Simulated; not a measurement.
# TlPt2: a trial structure relaxed, part 3 of 4

Where does TlPt2 go from the start given, AlB2 type (P6/mmm, No. 191)?

DFT PBE, scalar-relativistic, plane waves, PAW.

### Step 8. Rattled and relaxed without symmetry

Atoms are moved at random (σ = 0.1 Å a coordinate) and the cell is strained at random by about 1.5 %.

input.yaml

```yaml
crystal:
  lattice:
    - [-0.0199601264, -0.0013025279, -3.7379135324]
    - [2.1868270079, -3.7121845319, 0.0104772313]
    - [-6.6564413642, -3.7675872602, -0.0367721797]
  atoms:
    - { symbol: Tl, position: [-0.0136893994, 0.5156218713, 0.5022218101] }
    - { symbol: Tl, position: [0.0021651511, -0.0313906273, 0.0094768243] }
    - { symbol: Pt, position: [0.4787395539, 0.5028666465, 0.8080761056] }
    - { symbol: Pt, position: [0.5058540941, 0.0089788682, 0.3400294674] }
    - { symbol: Pt, position: [0.5454675618, -0.0052627733, 0.6780099212] }
    - { symbol: Pt, position: [0.4814630385, 0.5091860146, 0.1621858714] }
basis:
  ecutwfc: 420
kpoints:
  mp_grid: { grid: [6, 6, 4] }
hamiltonian:
  xc: pbe
scf:
  occupations: { method: gaussian, width: 0.1 }
output:
  forces: true
  stress: true
  eigenvalues: true
relax:
  adjacent_minimum: "off"
  f_tol: 0.015
  max_steps: 120
  cell: { stress_tol: 0.15 }
```

Command:

```bash
> dft run input.yaml --threads 1 --pin off --max-ram 2560MiB --backend cpu --events-out ev --progress --plain --runs-dir out
```

The log of the run:

```text
Warning: RAYON_NUM_THREADS=1 ignored (pool sized by the plan → 1); use --threads N
[... 9 set-up lines as earlier in the session ...]
Crystal: 6 atoms, lattice volume = 123.157 Å³
Basis set: ecut = 420 eV, 2413 PW (Γ), exchange–correlation on 50×60×108 points (8 copies of the dense FFT grid, shifted against one another)
Bands: 59, of which v1, the nominal top of the filled ones, is band 49 counted from 1 (48 counted from 0)
Symmetry: 1 space group operations
Space group: P1 (ITA 1), of the structure as read, at distance tolerance 5.0e-5 Å
k-points: 76 of 144 (time reversal used)
[... 8 set-up lines as earlier in the session ...]
SCF iter   1: F=—  HF=-72978.524318 eV  |F-HF|=—  |Δ(HF+E_count)|=         —  Δρ=7.01e-3  dr2=2.56e-2  ethr=1.77e-3  ⟨swp⟩=5.5  Hψ=15334  notcnv=0  defer=85
preconditioner: auto → Kerker (q_TF=auto, 2.626 Å⁻¹)  [metal: Δε(μ)=0.031 eV  Ē_g=9.685 eV  σ=0.100 eV  W_gap=0.17  n_scr=38 (ndim 8)  ℏωp=27.2 eV  f_vac=0.000  D(μ)=3.18/eV (n_scr^D=16)]
SCF iter   2: F=—  HF=-72978.524221 eV  |F-HF|=—  |Δ(HF+E_count)|=   9.68e-5  Δρ=3.67e-3  dr2=9.24e-3  ethr=2.61e-5  ⟨swp⟩=1.8  Hψ=5496  notcnv=0  defer=90
SCF iter   3: F=—  HF=-72978.523306 eV  |F-HF|=—  |Δ(HF+E_count)|=   9.15e-4  Δρ=5.60e-4  dr2=7.29e-4  ethr=9.43e-6  ⟨swp⟩=2.3  Hψ=6951  notcnv=0  defer=90
SCF iter   4: F=—  HF=-72978.523174 eV  |F-HF|=—  |Δ(HF+E_count)|=   1.32e-4  Δρ=1.80e-4  dr2=8.09e-5  ethr=7.44e-7  ⟨swp⟩=2.1  Hψ=5678  notcnv=0  defer=90
SCF iter   5: F=—  HF=-72978.523155 eV  |F-HF|=—  |Δ(HF+E_count)|=   1.89e-5  Δρ=7.25e-5  dr2=1.02e-5  ethr=8.25e-8  ⟨swp⟩=2.3  Hψ=6406  notcnv=0  defer=90
SCF iter   6: F=—  HF=-72978.523155 eV  |F-HF|=—  |Δ(HF+E_count)|=   3.57e-7  Δρ=1.85e-5  dr2=6.06e-7  ethr=1.04e-8  ⟨swp⟩=2.0  Hψ=5918  notcnv=0  defer=90
SCF iter   7: F=-72978.523155 eV  HF=-72978.523155 eV  |F-HF|=2.00e-8  |Δ(HF+E_count)|=   4.92e-8  Δρ=5.52e-6  dr2=5.69e-8  ethr=1.02e-10  ⟨swp⟩=9.1  Hψ=17841  notcnv=0
SCF 1 converged in 7 iterations: F = -72978.523155 eV  dr2 = 5.69e-8
relax step   1: F+E_penalty+E_count = -72978.52315480 eV  Δ(F+E_penalty+E_count) = +0.000e0 eV  max|allowed force component| = 3.064e0 eV/Å  Δτ_max = 0.0000 Å  P = +3.872 GPa  Ω = 123.157 Å³  (7 SCF iters, dr2 threshold 1.00e-7 eV, accepted)
Crystal: 6 atoms, lattice volume = 125.046 Å³
Basis set: ecut = 420 eV, 2451 PW (Γ), exchange–correlation on 50×60×108 points (8 copies of the dense FFT grid, shifted against one another)
[... 2 set-up lines as earlier in the session ...]
iter 1 solved again at ethr=2.37e-4 eV; its pass at ethr=3.10e-3 eV (dr2=2.32e-1 eV) is discarded
SCF iter   1: F=—  HF=-72978.954762 eV  |F-HF|=—  |Δ(HF+E_count)|=         —  Δρ=1.63e-2  dr2=2.31e-1  ethr=2.37e-4  ⟨swp⟩=1.9  Hψ=18991  notcnv=0
preconditioner: auto → Kerker (q_TF=auto, 2.620 Å⁻¹)  [metal: Δε(μ)=0.018 eV  Ē_g=9.563 eV  σ=0.100 eV  W_gap=0.10  n_scr=38 (ndim 8)  ℏωp=27.0 eV  f_vac=0.000  D(μ)=3.25/eV (n_scr^D=18)]
SCF iter   2: F=—  HF=-72978.925397 eV  |F-HF|=—  |Δ(HF+E_count)|=   2.94e-2  Δρ=8.44e-3  dr2=7.49e-2  ethr=2.35e-4  ⟨swp⟩=1.0  Hψ=4484  notcnv=0
SCF iter   3: F=—  HF=-72978.915126 eV  |F-HF|=—  |Δ(HF+E_count)|=   1.03e-2  Δρ=8.37e-4  dr2=2.91e-3  ethr=7.64e-5  ⟨swp⟩=2.6  Hψ=7313  notcnv=0
SCF iter   4: F=—  HF=-72978.914845 eV  |F-HF|=—  |Δ(HF+E_count)|=   2.81e-4  Δρ=2.37e-4  dr2=4.64e-4  ethr=2.97e-6  ⟨swp⟩=1.3  Hψ=4633  notcnv=0
SCF iter   5: F=—  HF=-72978.914774 eV  |F-HF|=—  |Δ(HF+E_count)|=   7.10e-5  Δρ=9.39e-5  dr2=4.50e-5  ethr=4.74e-7  ⟨swp⟩=1.1  Hψ=4493  notcnv=0
SCF iter   6: F=—  HF=-72978.914768 eV  |F-HF|=—  |Δ(HF+E_count)|=   5.82e-6  Δρ=2.90e-5  dr2=2.15e-6  ethr=4.59e-8  ⟨swp⟩=1.8  Hψ=5303  notcnv=0
SCF iter   7: F=-72978.914768 eV  HF=-72978.914768 eV  |F-HF|=7.78e-8  |Δ(HF+E_count)|=   3.04e-8  Δρ=9.48e-6  dr2=2.39e-7  ethr=6.12e-10  ⟨swp⟩=6.0  Hψ=16650  notcnv=0
SCF 2 converged in 7 iterations: F = -72978.914768 eV  dr2 = 2.39e-7
relax step   2: F+E_penalty+E_count = -72978.91476767 eV  Δ(F+E_penalty+E_count) = -3.916e-1 eV  max|allowed force component| = 1.239e0 eV/Å  Δτ_max = 0.1958 Å  P = -0.323 GPa  Ω = 125.046 Å³  energy of the carried Pulay correction = -8.168e-4 eV  (7 SCF iters, dr2 threshold 6.00e-7 eV, accepted)
Crystal: 6 atoms, lattice volume = 123.467 Å³
iter 1 solved again at ethr=6.25e-4 eV; its pass at ethr=3.10e-3 eV (dr2=6.13e-1 eV) is discarded
SCF iter   1: F=—  HF=-72979.183483 eV  |F-HF|=—  |Δ(HF+E_count)|=         —  Δρ=2.19e-2  dr2=6.14e-1  ethr=6.25e-4  ⟨swp⟩=1.9  Hψ=18947  notcnv=0
preconditioner: auto → Kerker (q_TF=auto, 2.625 Å⁻¹)  [metal: Δε(μ)=0.011 eV  Ē_g=9.639 eV  σ=0.100 eV  W_gap=0.06  n_scr=38 (ndim 8)  ℏωp=27.1 eV  f_vac=0.000  D(μ)=2.65/eV (n_scr^D=16)]
SCF iter   2: F=—  HF=-72979.074181 eV  |F-HF|=—  |Δ(HF+E_count)|=   1.09e-1  Δρ=1.10e-2  dr2=1.80e-1  ethr=6.25e-4  ⟨swp⟩=2.0  Hψ=4771  notcnv=0
SCF iter   3: F=—  HF=-72979.038662 eV  |F-HF|=—  |Δ(HF+E_count)|=   3.55e-2  Δρ=1.54e-3  dr2=7.02e-3  ethr=1.84e-4  ⟨swp⟩=2.1  Hψ=6860  notcnv=0
SCF iter   4: F=—  HF=-72979.038236 eV  |F-HF|=—  |Δ(HF+E_count)|=   4.26e-4  Δρ=3.64e-4  dr2=1.05e-3  ethr=7.17e-6  ⟨swp⟩=1.0  Hψ=4484  notcnv=0
SCF iter   5: F=—  HF=-72979.038136 eV  |F-HF|=—  |Δ(HF+E_count)|=   9.99e-5  Δρ=1.31e-4  dr2=1.27e-4  ethr=1.07e-6  ⟨swp⟩=1.0  Hψ=4485  notcnv=0
SCF iter   6: F=—  HF=-72979.038093 eV  |F-HF|=—  |Δ(HF+E_count)|=   4.33e-5  Δρ=5.09e-5  dr2=6.42e-6  ethr=1.29e-7  ⟨swp⟩=1.2  Hψ=4541  notcnv=0
SCF iter   7: F=-72979.038092 eV  HF=-72979.038092 eV  |F-HF|=1.48e-7  |Δ(HF+E_count)|=   3.82e-8  Δρ=1.53e-5  dr2=4.90e-7  ethr=6.12e-10  ⟨swp⟩=4.5  Hψ=17896  notcnv=0
SCF 3 converged in 7 iterations: F = -72979.038092 eV  dr2 = 4.90e-7
relax step   3: F+E_penalty+E_count = -72979.03809235 eV  Δ(F+E_penalty+E_count) = -1.233e-1 eV  max|allowed force component| = 6.804e-2 eV/Å  Δτ_max = 0.2000 Å  P = +0.464 GPa  Ω = 123.467 Å³  energy of the carried Pulay correction = -1.350e-4 eV  (7 SCF iters, dr2 threshold 6.00e-7 eV, accepted)
[... from here on, the SCF cycles and remarks between the steps are left out ...]
relax step   4: F+E_penalty+E_count = -72979.05286511 eV  Δ(F+E_penalty+E_count) = -1.477e-2 eV  max|allowed force component| = 1.636e-1 eV/Å  Δτ_max = 0.0728 Å  P = -0.095 GPa  Ω = 124.808 Å³  energy of the carried Pulay correction = -7.148e-4 eV  (6 SCF iters, dr2 threshold 6.00e-7 eV, accepted)
relax step   5: F+E_penalty+E_count = -72979.06446899 eV  Δ(F+E_penalty+E_count) = -1.160e-2 eV  max|allowed force component| = 2.095e-1 eV/Å  Δτ_max = 0.1147 Å  P = -0.466 GPa  Ω = 126.565 Å³  energy of the carried Pulay correction = -1.465e-3 eV  (7 SCF iters, dr2 threshold 6.00e-7 eV, accepted)
relax step   6: F+E_penalty+E_count = -72979.08820322 eV  Δ(F+E_penalty+E_count) = -2.373e-2 eV  max|allowed force component| = 8.678e-2 eV/Å  Δτ_max = 0.2000 Å  P = -0.069 GPa  Ω = 127.481 Å³  energy of the carried Pulay correction = -1.852e-3 eV  (7 SCF iters, dr2 threshold 6.00e-7 eV, accepted)
relax step   7: F+E_penalty+E_count = -72979.09161070 eV  Δ(F+E_penalty+E_count) = -3.407e-3 eV  max|allowed force component| = 1.504e-1 eV/Å  Δτ_max = 0.1955 Å  P = +1.361 GPa  Ω = 126.513 Å³  energy of the carried Pulay correction = -1.443e-3 eV  (7 SCF iters, dr2 threshold 6.00e-7 eV, accepted)
relax step   8: F+E_penalty+E_count = -72979.13587327 eV  Δ(F+E_penalty+E_count) = -4.426e-2 eV  max|allowed force component| = 6.278e-2 eV/Å  Δτ_max = 0.2000 Å  P = -0.749 GPa  Ω = 129.083 Å³  energy of the carried Pulay correction = -2.522e-3 eV  (7 SCF iters, dr2 threshold 6.00e-7 eV, accepted)
relax step   9: F+E_penalty+E_count = -72979.14479959 eV  Δ(F+E_penalty+E_count) = -8.926e-3 eV  max|allowed force component| = 3.873e-2 eV/Å  Δτ_max = 0.0648 Å  P = +0.431 GPa  Ω = 128.093 Å³  energy of the carried Pulay correction = -2.109e-3 eV  (6 SCF iters, dr2 threshold 6.00e-7 eV, accepted)
relax step  10: F+E_penalty+E_count = -72979.14655831 eV  Δ(F+E_penalty+E_count) = -1.759e-3 eV  max|allowed force component| = 1.195e-2 eV/Å  Δτ_max = 0.0127 Å  P = -0.004 GPa  Ω = 128.456 Å³  energy of the carried Pulay correction = -2.261e-3 eV  (6 SCF iters, dr2 threshold 6.00e-7 eV, accepted)
relax step  11: F+E_penalty+E_count = -72979.14660397 eV  Δ(F+E_penalty+E_count) = -4.565e-5 eV  max|allowed force component| = 1.980e-2 eV/Å  Δτ_max = 0.0075 Å  P = -0.092 GPa  Ω = 128.568 Å³  energy of the carried Pulay correction = -2.307e-3 eV  (8 SCF iters, accepted)
relax step  12: F+E_penalty+E_count = -72979.14684428 eV  Δ(F+E_penalty+E_count) = -2.403e-4 eV  max|allowed force component| = 1.946e-3 eV/Å  Δτ_max = 0.0070 Å  P = -0.003 GPa  Ω = 128.479 Å³  energy of the carried Pulay correction = -2.270e-3 eV  (6 SCF iters, dr2 threshold 2.45e-8 eV, accepted)
Basis set: ecut = 420 eV, 2509 PW (Γ), exchange–correlation on 54×64×96 points (8 copies of the dense FFT grid, shifted against one another)
[... 1 set-up line as earlier in the session ...]
iter 1 solved again at ethr=1.77e-7 eV; its pass at ethr=3.10e-3 eV (dr2=1.73e-4 eV) is discarded
SCF iter   1: F=—  HF=-72979.148534 eV  |F-HF|=—  |Δ(HF+E_count)|=         —  Δρ=2.73e-4  dr2=7.93e-6  ethr=1.77e-7  ⟨swp⟩=3.0  Hψ=25374  notcnv=0
preconditioner: auto → Kerker (q_TF=auto, 2.608 Å⁻¹)  [metal: Δε(μ)=0.123 eV  Ē_g=9.582 eV  σ=0.100 eV  W_gap=0.47  n_scr=36 (ndim 8)  ℏωp=26.6 eV  f_vac=0.000  D(μ)=3.09/eV (n_scr^D=16)]
SCF iter   2: F=—  HF=-72979.148845 eV  |F-HF|=—  |Δ(HF+E_count)|=   3.11e-4  Δρ=1.39e-4  dr2=1.89e-6  ethr=8.09e-9  ⟨swp⟩=2.4  Hψ=6693  notcnv=0
SCF iter   3: F=—  HF=-72979.148944 eV  |F-HF|=—  |Δ(HF+E_count)|=   9.91e-5  Δρ=1.03e-5  dr2=3.44e-8  ethr=1.93e-9  ⟨swp⟩=2.1  Hψ=6977  notcnv=0
SCF iter   4: F=—  HF=-72979.148944 eV  |F-HF|=—  |Δ(HF+E_count)|=   2.58e-7  Δρ=7.98e-7  dr2=1.53e-9  ethr=3.51e-11  ⟨swp⟩=2.1  Hψ=6842  notcnv=0
iter 5 did not close the SCF: its close was put off for the readings that it lacked (scf_convergence_deferred on its scf_iter line)
SCF iter   5: F=-72979.148944 eV  HF=-72979.148944 eV  |F-HF|=2.91e-10  |Δ(HF+E_count)|=  9.17e-10  Δρ=2.88e-7  dr2=4.64e-10  ethr=1.56e-12  ⟨swp⟩=2.2  Hψ=6979  notcnv=0
SCF iter   6: F=-72979.148944 eV  HF=-72979.148944 eV  |F-HF|=4.37e-11  |Δ(HF+E_count)|=  2.91e-11  Δρ=1.13e-7  dr2=7.88e-11  ethr=1.00e-12  ⟨swp⟩=2.3  Hψ=12794  notcnv=0
SCF 13 converged in 6 iterations: F = -72979.148944 eV  dr2 = 7.88e-11
relax step  13: F+E_penalty+E_count = -72979.14894440 eV  Δ(F+E_penalty+E_count) = -2.100e-3 eV  max|allowed force component| = 1.603e-3 eV/Å  Δτ_max = 0.0000 Å  P = +0.003 GPa  Ω = 128.479 Å³  stress off target by 2.32e-2 GPa  SCF on the basis re-selected at this cell (its energy is not comparable with the rows above)  (6 SCF iters)
basis re-selected at this cell: Δ(F+E_penalty+E_count) = -2.100e-3 eV, ΔP = +0.007 GPa vs the last step (what re-selecting the basis moved, of the pressure what is left beyond the Pulay correction that the steps carried, after the strain that the cell walked since its last selection, with what the two solves' SCF thresholds leave and, on support functions, any second-order correction that the steps lacked; it is no measure of the basis error at this ecutwfc). The dense FFT grid was sized anew with the basis: this SCF ran on 27×32×48 points, the steps before it on 25×30×54, so part of this shift can come from that change (see relax.cell in the input reference). This SCF's stress stands 2.32e-2 GPa from its target on what of the cell is left free (relax.cell.stress_tol is 1.50e-1 GPa) and its largest allowed force component is 1.60e-3 eV/Å (relax.f_tol is 1.50e-2 eV/Å): within both
SCF converged after 6 iterations
Free energy (F): -72979.148944 eV
Harris-Foulkes:  -72979.148944 eV  (|F-HF|=4.37e-11)
Internal energy: -72979.133497 eV  (E = F + TS)
E sigma→0 (E₀):  -72979.141221 eV
Entropy (-TS):   -0.015447 eV (-2.575 meV/atom)
Fermi energy:    14.752322 eV
--- Per-component energies (eV) ---
  E_band       = -957.804229
  E_kinetic    = 3225.869841
  E_local      = -10141.534784  (includes V_loc(G=0)·N_el)
  E_nonlocal   = 1437.169891
  E_hartree    = 3863.966873
  E_xc         = -1503.627270
  E_vxc        = -1489.529139  (∫ρ·V_xc dr)
  E_paw        = -58155.265103  (= ΣΔE_a)
  E_vpaw       = -1717.714628  (= ΣTr[D̂ρ^β])
  E_aug_tail   = 0.000878  (compensation charges beyond the density's cutoff)
  E_ewald      = -11705.713824
  E_smearing   = -0.015447  (= −TS)
  E_closure    = -0.000000  (closes the sum)
  Σ components = -72979.148944   (vs F -72979.148944, Δ=0.00e0)
--- Forces (eV/Å), atoms counted from 1 ---
  atom   1  Tl    -0.00066599    -0.00028680     0.00047743
  atom   2  Tl     0.00012511    -0.00072695     0.00017534
  atom   3  Pt    -0.00008222     0.00003383     0.00050100
  atom   4  Pt     0.00034180     0.00037248    -0.00160325
  atom   5  Pt     0.00064832     0.00023821     0.00042044
  atom   6  Pt    -0.00036683     0.00036932     0.00002777
  max |Σ_I F_I| component: 1.27e-6 eV/Å
--- Stress (GPa, compression-positive) ---
       -0.011030      -0.006370      -0.005570
       -0.006370      -0.000923       0.003741
       -0.005570       0.003741       0.021315
  P = ⅓ Tr σ = 0.0031 GPa (0.031 kbar)
--- Band table (eV; the first three rows and the last of 76) ---
  k-point 0: bands = ["-83.2424", "-83.2382", "-83.1068", "-83.1025", "-37.8305", "-37.8036", "-37.7664", "-37.7003", "-37.4567", "-37.3952", "-37.3882", "-37.3673", "-37.1609", "-37.1548", "-36.9929", "-36.9866", "3.4710", "3.4786", "3.5015", "3.5118", "3.5388", "3.5765", "3.5799", "3.6251", "3.6629", "3.7250", "5.5005", "7.7366", "9.3198", "10.4872", "10.5474", "10.8526", "10.9618", "11.0081", "11.1844", "11.2757", "11.4505", "11.5291", "11.7245", "11.8067", "12.3128", "12.5292", "13.2710", "13.3742", "13.4494", "13.5576", "13.7837", "14.1167", "14.2859", "14.8957", "16.0639", "17.6138", "18.5976", "19.4060", "20.0951", "21.0142", "21.4132", "21.6140", "22.5497"]
  k-point 1: bands = ["-83.2418", "-83.2388", "-83.1062", "-83.1032", "-37.8267", "-37.8078", "-37.7582", "-37.7120", "-37.4447", "-37.3968", "-37.3909", "-37.3712", "-37.1600", "-37.1556", "-36.9920", "-36.9875", "3.4836", "3.4842", "3.5120", "3.5215", "3.5307", "3.5673", "3.5844", "3.6159", "3.6712", "3.7151", "5.7140", "7.2100", "9.4080", "10.4885", "10.6202", "10.6254", "10.8595", "10.9520", "11.2664", "11.4455", "11.4623", "11.4864", "11.8955", "12.0786", "12.2694", "12.6773", "13.0508", "13.2416", "13.3559", "13.4075", "13.8226", "13.9929", "14.8865", "15.7459", "16.1873", "17.2646", "18.8077", "18.8620", "19.0368", "19.5821", "21.1794", "22.4696", "22.7947"]
  k-point 2: bands = ["-83.2405", "-83.2402", "-83.1047", "-83.1046", "-37.8177", "-37.8172", "-37.7370", "-37.7364", "-37.4192", "-37.4191", "-37.3809", "-37.3807", "-37.1579", "-37.1577", "-36.9899", "-36.9897", "3.4971", "3.4972", "3.5183", "3.5184", "3.5445", "3.5448", "3.5975", "3.5977", "3.6924", "3.6924", "6.3341", "6.3347", "9.8201", "9.8213", "10.7229", "10.7238", "10.7931", "10.7940", "11.4469", "11.4476", "11.5423", "11.5432", "12.2169", "12.2187", "12.3591", "12.3595", "13.0240", "13.0252", "13.3756", "13.3766", "13.9055", "13.9068", "16.2724", "16.2732", "16.9955", "16.9960", "17.1811", "17.1817", "19.2764", "19.2786", "21.7428", "21.7443", "23.9483"]
  k-point 75: bands = ["-83.2384", "-83.2380", "-83.1069", "-83.1068", "-37.8010", "-37.8005", "-37.6944", "-37.6942", "-37.5000", "-37.4997", "-37.3621", "-37.3620", "-37.1552", "-37.1549", "-36.9946", "-36.9944", "3.3972", "3.3973", "3.5033", "3.5033", "3.6032", "3.6033", "3.6645", "3.6645", "3.7632", "3.7634", "8.0834", "8.0841", "9.6470", "9.6476", "10.3572", "10.3577", "10.5153", "10.5161", "11.2127", "11.2139", "11.3928", "11.3941", "12.3269", "12.3286", "13.2018", "13.2025", "13.3925", "13.3931", "13.7789", "13.7791", "13.9643", "13.9647", "14.2446", "14.2452", "15.3048", "15.3049", "15.6850", "15.6853", "19.9635", "19.9647", "20.2285", "20.2295", "21.9673"]
--- Relaxed structure (12 steps of the walk, 12 accepted, 1 SCFs on fresh bases) ---
  F+E_penalty+E_count = -72979.14894440 eV   max|allowed force component| = 1.603e-3 eV/Å   (the final SCF, on the basis selected at the relaxed cell)
  cell:  # Å, volume = 128.4791 Å³
    - [-0.0016709872364598193, 0.0049787435777764255, -3.969590925630079]
    - [2.26295242152018, -3.9229902673129966, 0.006331736919326397]
    - [-6.1906431133775, -3.5705819639157625, -0.0027070414502361542]
  atoms:
    - { symbol: Tl, position: [0.07448150115962515, 0.5000240443356032, 0.5242845584256589] }
    - { symbol: Tl, position: [-0.07443707004165667, -5.875034551491196e-5, 0.024297357754452454] }
    - { symbol: Pt, position: [0.6018933398105116, 0.49959630492594825, 0.8214277397687106] }
    - { symbol: Pt, position: [0.3979595770857601, 0.0004317710431385872, 0.3214775933422021] }
    - { symbol: Pt, position: [0.6397536820077739, -0.00030977199061615716, 0.6542595079571873] }
    - { symbol: Pt, position: [0.360348969977986, 0.5003164020314418, 0.154253242751789] }
```

It took 8.5 min on 1 thread of Intel Xeon Platinum 8488C (Sapphire Rapids), shared host; peak memory 0.68 GiB.

Relaxation path:

```csv
step,E - E(step 1) (eV/cell),largest force component (eV/Å),pressure (GPa),volume (Å³)
1,0.0000,3.0639,3.87,123.16
2,-0.3916,1.2391,-0.32,125.05
3,-0.5149,0.0680,0.46,123.47
4,-0.5297,0.1636,-0.09,124.81
5,-0.5413,0.2095,-0.47,126.57
6,-0.5650,0.0868,-0.07,127.48
7,-0.5685,0.1504,1.36,126.51
8,-0.6127,0.0628,-0.75,129.08
9,-0.6216,0.0387,0.43,128.09
10,-0.6234,0.0120,0.00,128.46
11,-0.6234,0.0198,-0.09,128.57
12,-0.6237,0.0019,0.00,128.48
13,-0.6258,0.0016,0.00,128.48
```

Step 1 is the start. Step 13 repeats the geometry before it on a plane-wave basis chosen anew for that cell, so its energy need not be comparable with the rows above.

|  | before | after | change |
| --- | --- | --- | --- |
| a (Å) | 3.738 | 3.970 | +6.2 % |
| b (Å) | 4.308 | 4.529 | +5.1 % |
| c (Å) | 7.649 | 7.147 | -6.6 % |
| α (°) | 90.99 | 90.00 | -1.1 % |
| β (°) | 89.45 | 89.99 | +0.6 % |
| γ (°) | 90.28 | 90.15 | -0.1 % |
| volume (Å³/atom) | 20.53 | 21.41 | +4.3 % |
| shortest distance (Å) | 2.368 | 2.564 | +8.3 % |
| space group (0.01 Å) | P1 | P2_1 | changed |

Against the unmoved cell on the same mesh the energy changed by -26.1 meV/atom and the volume by +3.4 %; the space group found is Pmn2_1 at a tolerance of 0.1 Å. It fell into a lower structure: the start was a saddle or a shallow minimum. That structure is relaxed properly next.

### Step 9. Probe: one point at the start (the lower structure)

input.yaml

```yaml
crystal:
  lattice:
    - [4.5288901941, 0.0, 0.0]
    - [0.0, 3.9695943995, 0.0]
    - [0.0, 0.0, 7.1465463719]
  atoms:
    - { symbol: Tl, position: [0.0, 0.0744592856, 0.4757154416] }
    - { symbol: Tl, position: [0.5, 0.9255407144, 0.9757154416] }
    - { symbol: Pt, position: [0.0, 0.6018711243, 0.1785722602] }
    - { symbol: Pt, position: [0.5, 0.3981288757, 0.6785722602] }
    - { symbol: Pt, position: [0.5, 0.6397314664, 0.345740492] }
    - { symbol: Pt, position: [0.0, 0.3602685336, 0.845740492] }
basis:
  ecutwfc: 420
kpoints:
  mp_grid: { grid: [4, 4, 4] }
hamiltonian:
  xc: pbe
scf:
  occupations: { method: gaussian, width: 0.1 }
  lower_state_search: "off"
output:
  forces: true
  stress: true
  eigenvalues: true
```

Command:

```bash
> dft run input.yaml --threads 1 --pin off --max-ram 2560MiB --backend cpu --events-out ev --progress --plain --runs-dir out
```

The log of the run (excerpt; [...] marks lines left out):

```text
Warning: RAYON_NUM_THREADS=1 ignored (pool sized by the plan → 1); use --threads N
[...]
[... 4 set-up lines as earlier in the session ...]
[...]
Crystal: 6 atoms, lattice volume = 128.480 Å³
[...]
  atom   3  Pt     0.00000000    -0.01293651    -0.05216561
  atom   4  Pt     0.00000000     0.01293651    -0.05216561
  atom   5  Pt    -0.00000000     0.01566853     0.07195826
  atom   6  Pt    -0.00000000    -0.01566853     0.07195826
[...]
--- Stress (GPa, compression-positive) ---
       -0.046150       0.000000       0.000000
        0.000000      -0.261616       0.000000
        0.000000       0.000000       0.518508
  P = ⅓ Tr σ = 0.0702 GPa (0.702 kbar)
--- Band table (eV; the first three rows and the last of 27) ---
[...]
```

Wall time 11 s (1 thread of Intel Xeon Platinum 8488C (Sapphire Rapids), shared host); peak memory 0.46 GiB.

From the probe: pressure 0.1 GPa, largest force 0.07 eV/Å, gap on this mesh none (metal). By this gap the next run takes a mesh of 8×10×6.

[end of part 3 of 4]
